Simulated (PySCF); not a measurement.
# F³⁺ (triplet): the SCF solver's settings

Do solver options change the result for F³⁺ (triplet), or only the number of cycles?

The runs use PySCF 2.14.0; each script names its method and basis.

2 further runs of the same task are left out: 2 that didn't finish.

### 1 The atom

F³⁺ (triplet): 1 atom, charge 3, spin multiplicity 3.

### 2 The base run

input.py

```python
from pyscf import gto, scf
from pyscf.prop.polarizability import uhf as pol

mol = gto.M(
    atom='F 0 0 0',
    basis='x2c-svpall',
    charge=3,
    spin=2,
    verbose=4,
)
mf = scf.UHF(mol)
mf = mf.sfx2c1e()
mf = mf.density_fit(auxbasis='def2-universal-jkfit')
mf.kernel()
print('polarizability (a.u.)')
print(pol.Polarizability(mf).polarizability().round(4))
mf.dip_moment()
print('orbital energies (hartree):', [e[max(0, n-3):n+3].round(4) for e, n in zip(mf.mo_energy, mol.nelec)])
```

Run with:

```console
> python input.py
```

The log of this run is left out.

It gives: E(SCF) = -95.267030 Eh, 7 cycles, ⟨S²⟩ = 2.003, α(xx, yy, zz) = 1.0, 0.9, 0.9 bohr³.

The triplet is typed in the script; nothing here shows that it is the ground state.

### 3 Level shift 0.5 hartree

Edit 1 changes level shift: none → 0.5 hartree.

Changes to input.py since step 2:

```diff
@@ -13,2 +13,3 @@
 mf = mf.density_fit(auxbasis='def2-universal-jkfit')
+mf.level_shift = 0.5
 mf.kernel()
```

Run with:

```console
> python input.py
```

What it wrote:

```text
PySCF version 2.14.0

[INPUT] verbose = 4
[INPUT] num. atoms = 1
[INPUT] num. electrons = 6
[INPUT] charge = 3
[INPUT] spin (= nelec alpha-beta = 2S) = 2
[INPUT] symmetry False subgroup None
[INPUT] Mole.unit = angstrom
[INPUT] Symbol           X                Y                Z      unit          X                Y                Z       unit  Magmom
[INPUT]  1 F      0.000000000000   0.000000000000   0.000000000000 AA    0.000000000000   0.000000000000   0.000000000000 Bohr   0.0

nuclear repulsion = 0
number of shells = 3
number of NR pGTOs = 24
number of NR cGTOs = 14
basis = x2c-svpall
ecp = {}

******** <class 'pyscf.df.df_jk.DFsfX2C1eUHF'> ********
method = DFsfX2C1eUHF
initial guess = minao
damping factor = 0
level_shift factor = 0.5
DIIS = <class 'pyscf.scf.diis.CDIIS'>
diis_start_cycle = 1
diis_space = 8
diis_damp = 0
SCF conv_tol = 1e-09
SCF conv_tol_grad = None
SCF max_cycles = 50
direct_scf = False
number electrons alpha = 4  beta = 2

******** <class 'pyscf.x2c.sfx2c1e.SpinFreeX2CHelper'> ********
approx = 1e
xuncontract = 1
Set gradient conv threshold to 3.16228e-05
******** <class 'pyscf.df.df.DF'> ********
auxbasis = def2-universal-jkfit
init E= -98.9983586198746

[... the frontier-level lines of each cycle are left out ...]

cycle= 1 E= -94.7179621192406  delta_E= 4.28  |g|= 1.24  |ddm|= 1.15
cycle= 2 E= -95.2442243074491  delta_E= -0.526  |g|= 0.244  |ddm|= 0.771
cycle= 3 E= -95.2659190418524  delta_E= -0.0217  |g|= 0.0514  |ddm|= 0.153
cycle= 4 E= -95.2669935697627  delta_E= -0.00107  |g|= 0.00912  |ddm|= 0.0377
cycle= 5 E= -95.2670291786805  delta_E= -3.56e-05  |g|= 0.00137  |ddm|= 0.00774
cycle= 6 E= -95.2670299785612  delta_E= -8e-07  |g|= 0.000204  |ddm|= 0.00115
cycle= 7 E= -95.2670299963815  delta_E= -1.78e-08  |g|= 2.95e-05  |ddm|= 0.00016
cycle= 8 E= -95.2670299967555  delta_E= -3.74e-10  |g|= 4.45e-06  |ddm|= 2.33e-05
Extra cycle  E= -95.2670299967637  delta_E= -8.19e-12  |g|= 9.4e-07  |ddm|= 3.05e-06
converged SCF energy = -95.2670299967637  <S^2> = 2.0033095  2S+1 = 3.0022055
polarizability (a.u.)
Isotropic polarizability 0.948533908503
Polarizability anisotropy 0.0903382171443
[[ 1.0013 -0.0733 -0.0094]
 [-0.0733  0.9473  0.0065]
 [-0.0094  0.0065  0.897 ]]
Dipole moment(X, Y, Z, Debye): -0.00000,  0.00000,  0.00000
orbital energies (hartree): [array([-3.9469, -3.2413, -3.2413, -2.241 , -0.4684, -0.3996]), array([-29.2314,  -3.5051,  -2.1336,  -2.0073,  -2.0073])]
```

Wall time 0.83 s (1 thread, shared host).

This run: E(SCF) = -95.267030 Eh (no change), 8 cycles, ⟨S²⟩ = 2.003, α(xx, yy, zz) = 1.0, 0.9, 0.9 bohr³.

### 4 Level shift -0.2 hartree

Edit 2 changes level shift: none → -0.2 hartree.

Changes to input.py since step 2:

```diff
@@ -13,2 +13,3 @@
 mf = mf.density_fit(auxbasis='def2-universal-jkfit')
+mf.level_shift = -0.2
 mf.kernel()
```

Run with:

```console
> python input.py
```

What it wrote:

```text
[... 23 set-up lines left out, the same as in an earlier log ...]
level_shift factor = -0.2
[... 16 set-up lines left out, the same as in an earlier log ...]
init E= -98.9983586198746

[... the frontier-level lines of each cycle are left out ...]

cycle= 1 E= -94.7146909025688  delta_E= 4.28  |g|= 1.24  |ddm|= 1.15
cycle= 2 E= -95.2641594779604  delta_E= -0.549  |g|= 0.0935  |ddm|= 0.963
cycle= 3 E= -95.2669137735037  delta_E= -0.00275  |g|= 0.0166  |ddm|= 0.089
cycle= 4 E= -95.2670299389458  delta_E= -0.000116  |g|= 0.000445  |ddm|= 0.0205
cycle= 5 E= -95.2670299961355  delta_E= -5.72e-08  |g|= 4.21e-05  |ddm|= 0.000399
cycle= 6 E= -95.2670299967618  delta_E= -6.26e-10  |g|= 2.5e-06  |ddm|= 5.32e-05
Extra cycle  E= -95.267029996764  delta_E= -2.15e-12  |g|= 4.59e-07  |ddm|= 2.33e-06
converged SCF energy = -95.267029996764  <S^2> = 2.0033096  2S+1 = 3.0022056
polarizability (a.u.)
Isotropic polarizability 0.948534284259
Polarizability anisotropy 0.0902937130112
[[ 1.0013 -0.0733 -0.0094]
 [-0.0733  0.9473  0.0065]
 [-0.0094  0.0065  0.897 ]]
Dipole moment(X, Y, Z, Debye): -0.00000,  0.00000,  0.00000
orbital energies (hartree): [array([-3.9469, -3.2413, -3.2413, -2.241 , -0.4684, -0.3996]), array([-29.2314,  -3.5051,  -2.1336,  -2.0073,  -2.0073])]
```

Run time: 0.84 s. Hardware: 1 thread, shared host.

Outcome: E(SCF) = -95.267030 Eh (no change), 6 cycles, ⟨S²⟩ = 2.003, α(xx, yy, zz) = 1.0, 0.9, 0.9 bohr³.

### 5 Second-order solver on

Edit 3 changes second-order solver: off → on.

Changes to input.py since step 2:

```diff
@@ -13,2 +13,3 @@
 mf = mf.density_fit(auxbasis='def2-universal-jkfit')
+mf = mf.newton()
 mf.kernel()
```

Run with:

```console
> python input.py
```

What it wrote:

```text
[... 19 set-up lines left out, the same as in an earlier log ...]
******** <class 'pyscf.soscf.newton_ah.SecondOrderDFsfX2C1eUHF'> ********
method = SecondOrderDFsfX2C1eUHF
[... 2 set-up lines left out, the same as in an earlier log ...]
level_shift factor = 0
[... 13 set-up lines left out, the same as in an earlier log ...]
******** <class 'pyscf.df.df_jk.DFsfX2C1eUHF'> Newton solver flags ********
SCF tol = 1e-09
conv_tol_grad = None
max. SCF cycles = 50
[... 1 set-up line left out, the same as in an earlier log ...]
max_cycle_inner = 12
max_stepsize = 0.05
ah_start_tol = 1e+09
ah_level_shift = 0
ah_conv_tol = 1e-12
ah_lindep = 1e-14
ah_start_cycle = 1
ah_max_cycle = 40
ah_grad_trust_region = 2.5
kf_interval = 4
kf_trust_region = 5
canonicalization = True
Set conv_tol_grad to 3.16228e-05
[... 3 set-up lines left out, the same as in an earlier log ...]
[... the frontier-level lines of each cycle are left out ...]
[... 1 set-up line left out, the same as in an earlier log ...]
[... 1 set-up line left out, the same as in an earlier log ...]
[... 1 set-up line left out, the same as in an earlier log ...]
Initial guess E= -94.7157986716214  |g|= 1.24261
macro= 0  E= -95.2669896260759  delta_E= -0.551191  |g|= 0.167861  3 KF 11 JK
macro= 1  E= -95.2670299967598  delta_E= -4.03707e-05  |g|= 0.000121659  2 KF 6 JK
macro= 2  E= -95.2670299967599  delta_E= -2.84217e-14  |g|= 8.41938e-06  1 KF 2 JK
Canonicalize SCF orbitals
macro X = 3  E=-95.2670299967599  |g|= 8.41938e-06  total 7 KF 23 JK
converged SCF energy = -95.2670299967599  <S^2> = 2.0033096  2S+1 = 3.0022056
polarizability (a.u.)
Isotropic polarizability 0.948534687795
Polarizability anisotropy 0.0902508176162
[[ 1.0012 -0.0733 -0.0094]
 [-0.0733  0.9474  0.0066]
 [-0.0094  0.0066  0.897 ]]
Dipole moment(X, Y, Z, Debye): -0.00000,  0.00000,  0.00000
orbital energies (hartree): [array([-3.9469, -3.2413, -3.2413, -2.241 , -0.4684, -0.3996]), array([-29.2314,  -3.5051,  -2.1336,  -2.0073,  -2.0073])]
```

It took 0.84 s on 1 thread, shared host.

This run: E(SCF) = -95.267030 Eh (no change), 3 macro-iterations, ⟨S²⟩ = 2.003, α(xx, yy, zz) = 1.0, 0.9, 0.9 bohr³.

### 6 Initial guess chk

Edit 4 changes initial guess: minao → chk.

Changes to input.py since step 2:

```diff
@@ -13,2 +13,3 @@
 mf = mf.density_fit(auxbasis='def2-universal-jkfit')
+mf.init_guess = 'chk'
 mf.kernel()
```

Run with:

```console
> python input.py
```

What it wrote:

```text
[... 21 set-up lines left out, the same as in an earlier log ...]
initial guess = chk
[... 19 set-up lines left out, the same as in an earlier log ...]
init E= -98.9983586198746

[... the frontier-level lines of each cycle are left out ...]

cycle= 1 E= -94.7157986716214  delta_E= 4.28  |g|= 1.24  |ddm|= 1.15
cycle= 2 E= -95.2619916835833  delta_E= -0.546  |g|= 0.116  |ddm|= 0.899
cycle= 3 E= -95.2668391912747  delta_E= -0.00485  |g|= 0.021  |ddm|= 0.0862
cycle= 4 E= -95.267029042645  delta_E= -0.00019  |g|= 0.0015  |ddm|= 0.0237
cycle= 5 E= -95.2670299948461  delta_E= -9.52e-07  |g|= 7.99e-05  |ddm|= 0.00199
cycle= 6 E= -95.2670299967634  delta_E= -1.92e-09  |g|= 1.45e-06  |ddm|= 7.12e-05
cycle= 7 E= -95.2670299967641  delta_E= -6.82e-13  |g|= 1.16e-07  |ddm|= 9.44e-07
Extra cycle  E= -95.2670299967641  delta_E= 1.42e-14  |g|= 1.15e-08  |ddm|= 1.14e-07
converged SCF energy = -95.2670299967641  <S^2> = 2.0033096  2S+1 = 3.0022056
polarizability (a.u.)
Isotropic polarizability 0.948534154874
Polarizability anisotropy 0.0903043839292
[[ 1.0013 -0.0733 -0.0094]
 [-0.0733  0.9473  0.0065]
 [-0.0094  0.0065  0.897 ]]
Dipole moment(X, Y, Z, Debye): -0.00000,  0.00000,  0.00000
orbital energies (hartree): [array([-3.9469, -3.2413, -3.2413, -2.241 , -0.4684, -0.3996]), array([-29.2314,  -3.5051,  -2.1336,  -2.0073,  -2.0073])]
```

Run time: 0.85 s. Hardware: 1 thread, shared host.

Result: E(SCF) = -95.267030 Eh (no change), 7 cycles, ⟨S²⟩ = 2.003, α(xx, yy, zz) = 1.0, 0.9, 0.9 bohr³.

### 7 All runs together

```csv
run,E(SCF) (hartree),from base (eV),cycles,"gap, α spin (eV)"
base,-95.267030,0,7,27.22
level shift 0.5 hartree,-95.267030,0.0000,8,27.22
level shift -0.2 hartree,-95.267030,0.0000,6,27.22
second-order solver on,-95.267030,0.0000,3 macro,27.22
initial guess chk,-95.267030,0.0000,7,27.22
```

Wall time on 1 thread, shared host, start-up included: base 0.81 s; level shift 0.5 hartree 0.83 s; level shift -0.2 hartree 0.84 s; second-order solver on 0.84 s; initial guess chk 0.85 s.

Distance from each run's final energy (log10 hartree) by cycle:

```csv
run,cycle 1,cycle 2,cycle 3,cycle 5,cycle 8,cycle 12
base,-0.3,-2.3,-3.7,-8.7,done,done
level shift 0.5 hartree,-0.3,-1.6,-3.0,-6.1,< -11,done
level shift -0.2 hartree,-0.3,-2.5,-3.9,-9.2,done,done
second-order solver on,-4.4,< -11,< -11,done,done,done
initial guess chk,-0.3,-2.3,-3.7,-8.7,done,done
```

With level shift 0.5 hartree or level shift -0.2 hartree or second-order solver on or initial guess chk the SCF ends at the base energy. PySCF falls back to minao for a guess that it doesn't know or can't read, so that run repeats the base. With level shift 0.5 hartree, level shift -0.2 hartree, initial guess chk the path hardly changes: 6 to 8 cycles against 7.
